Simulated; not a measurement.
# PBE0/cc-pVDZ run of GaCNCl2 (SMILES N#[C][Ga]([Cl])[Cl])

What is the energy change on altering one bond length of GaCNCl2 at PBE0/cc-pVDZ? 

The results are computed with an electronic-structure code.

74 further runs of the same task are left out: 5 that didn't finish, 69 set aside as unsound or not needed. Runs told in other sessions of the task aren't counted.

## 1. The system as given

GaCNCl2: 5 atoms, total charge 0, spin state singlet. SMILES: `N#[C][Ga]([Cl])[Cl]`. The shape is that of a PBE0-D4/def2-TZVP optimisation.

Bond lengths: N1–C2 1.152 Å, C2–Ga3 1.918 Å, Ga3–Cl4 2.106 Å, Ga3–Cl5 2.106 Å. Angles: N1–C2–Ga3 180.0°, C2–Ga3–Cl4 119.8°, C2–Ga3–Cl5 119.8°, Cl4–Ga3–Cl5 120.5°.

## 2. The energy at PBE0/cc-pVDZ

in.yaml

```yaml
crystal:
  periodic: [false, false, false]
  atoms:
    - {symbol: "N", position_ang: [0.909600, -1.318100, 1.914000]}
    - {symbol: C, position_ang: [0.493500, -0.715000, 1.025200]}
    - {symbol: Ga, position_ang: [-0.199400, 0.288700, -0.455700]}
    - {symbol: Cl, position_ang: [-1.735500, -0.526200, -1.643200]}
    - {symbol: Cl, position_ang: [0.581700, 2.197000, -0.881800]}
basis:
  gaussian:
    orbitals: cc-pVDZ
accuracy: high
hamiltonian:
  xc: pbe0
output:
  orbitals: {seedname: orbitals}
```

Run with:

```console
$ dft run in.yaml --threads 1 --pin off --max-ram 2610MiB --events-out events.jsonl --progress --plain --runs-dir runs
```

Standard output:

```text
Warning: RAYON_NUM_THREADS=1 ignored (pool sized by the plan → 1); use --threads N
Functional definition: PBE0
  name "PBE0"
  parameter a = 0.25
  parameter kappa = 0.804
  parameter beta = 0.06672455060314922
  exchange = (1 - a)*pbe_x(kappa = kappa, mu = beta*pi^2/3) + a*exact_x
  correlation = pbe_c(beta = beta)
1995 factors; integrals over basis functions are off by at most 4.4e-9 eV
mean field evaluation 1: about -79930.1914 eV, gradient 3.9e1 eV
mean field evaluation 2: about -79921.6210 eV, gradient 7.0e1 eV
mean field evaluation 4: about -79934.0316 eV, gradient 3.0e0 eV
mean field evaluation 8: about -79934.1963 eV, gradient 1.8e-1 eV
mean field evaluation 16: about -79934.1964 eV, gradient 1.2e-5 eV
mean field -79934.19639962 eV, -2937.5275363418 hartree, gradient 6.5e-8 eV, S^2 0.000000; 0 other end points of the search recorded, 0 dependent functions left out
reference -79934.19640205 eV, -2937.5275364310 hartree; 39, 39 occupied and 52, 52 virtual orbitals, 1995 factors
Total energy: -79934.19640205 eV, -2937.5275364310 hartree
```

Wall time 11 s (1 thread of Arm Neoverse V1, shared host); peak memory 0.37 GiB.

## 3. The distorted shape

in.yaml

```yaml
crystal:
  periodic: [false, false, false]
  atoms:
    - {symbol: "N", position_ang: [1.117458, -1.619193, 2.358245]}
    - {symbol: C, position_ang: [0.701358, -1.016093, 1.469445]}
    - {symbol: Ga, position_ang: [-0.199400, 0.288700, -0.455700]}
    - {symbol: Cl, position_ang: [-1.735500, -0.526200, -1.643200]}
    - {symbol: Cl, position_ang: [0.581700, 2.197000, -0.881800]}
basis:
  gaussian: {orbitals: cc-pVDZ}
hamiltonian: {xc: pbe0}
accuracy: high
output: {orbitals: {seedname: orbitals}}
```

Run with:

```console
$ dft run in.yaml --threads 1 --pin off --max-ram 2610MiB --events-out events.jsonl --progress --plain --runs-dir runs
```

Standard output:

```text
Warning: RAYON_NUM_THREADS=1 ignored (pool sized by the plan → 1); use --threads N
[... 7 set-up lines as earlier in the session ...]
1966 factors; integrals over basis functions are off by at most 4.4e-9 eV
mean field evaluation 1: about -79927.1541 eV, gradient 4.5e1 eV
mean field evaluation 2: about -79861.8913 eV, gradient 1.4e2 eV
mean field evaluation 4: about -79932.3006 eV, gradient 1.3e1 eV
mean field evaluation 8: about -79932.8117 eV, gradient 9.4e-1 eV
mean field evaluation 16: about -79932.8142 eV, gradient 4.8e-5 eV
mean field -79932.81420488 eV, -2937.4767416219 hartree, gradient 4.2e-8 eV, S^2 0.000000; 0 other end points of the search recorded, 0 dependent functions left out
reference -79932.81420734 eV, -2937.4767417123 hartree; 39, 39 occupied and 52, 52 virtual orbitals, 1966 factors
Total energy: -79932.81420734 eV, -2937.4767417123 hartree
```

Run time: 11 s. Hardware: 1 thread of Arm Neoverse V1, shared host; peak memory 0.36 GiB.

## 4. Outcome

At PBE0/cc-pVDZ:

| quantity | value |
| --- | --- |
| first shape: total energy | -2937.52754 Eh |
| first shape: HOMO energy | -9.76 eV |
| first shape: LUMO energy | -2.52 eV |
| first shape: HOMO–LUMO gap | 7.24 eV |
| distorted shape: total energy | -2937.47674 Eh |
| distorted shape: HOMO energy | -9.42 eV |
| distorted shape: LUMO energy | -3.52 eV |
| distorted shape: HOMO–LUMO gap | 5.90 eV |
| energy change with the C2–Ga3 bond stretched from 1.918 to 2.494 Å | 1.382 eV |

In words: With the C2–Ga3 bond stretched from 1.918 to 2.494 Å the energy rises by 1.38 eV (32 kcal/mol). The first shape isn't relaxed at this level, so the change isn't measured from a minimum.
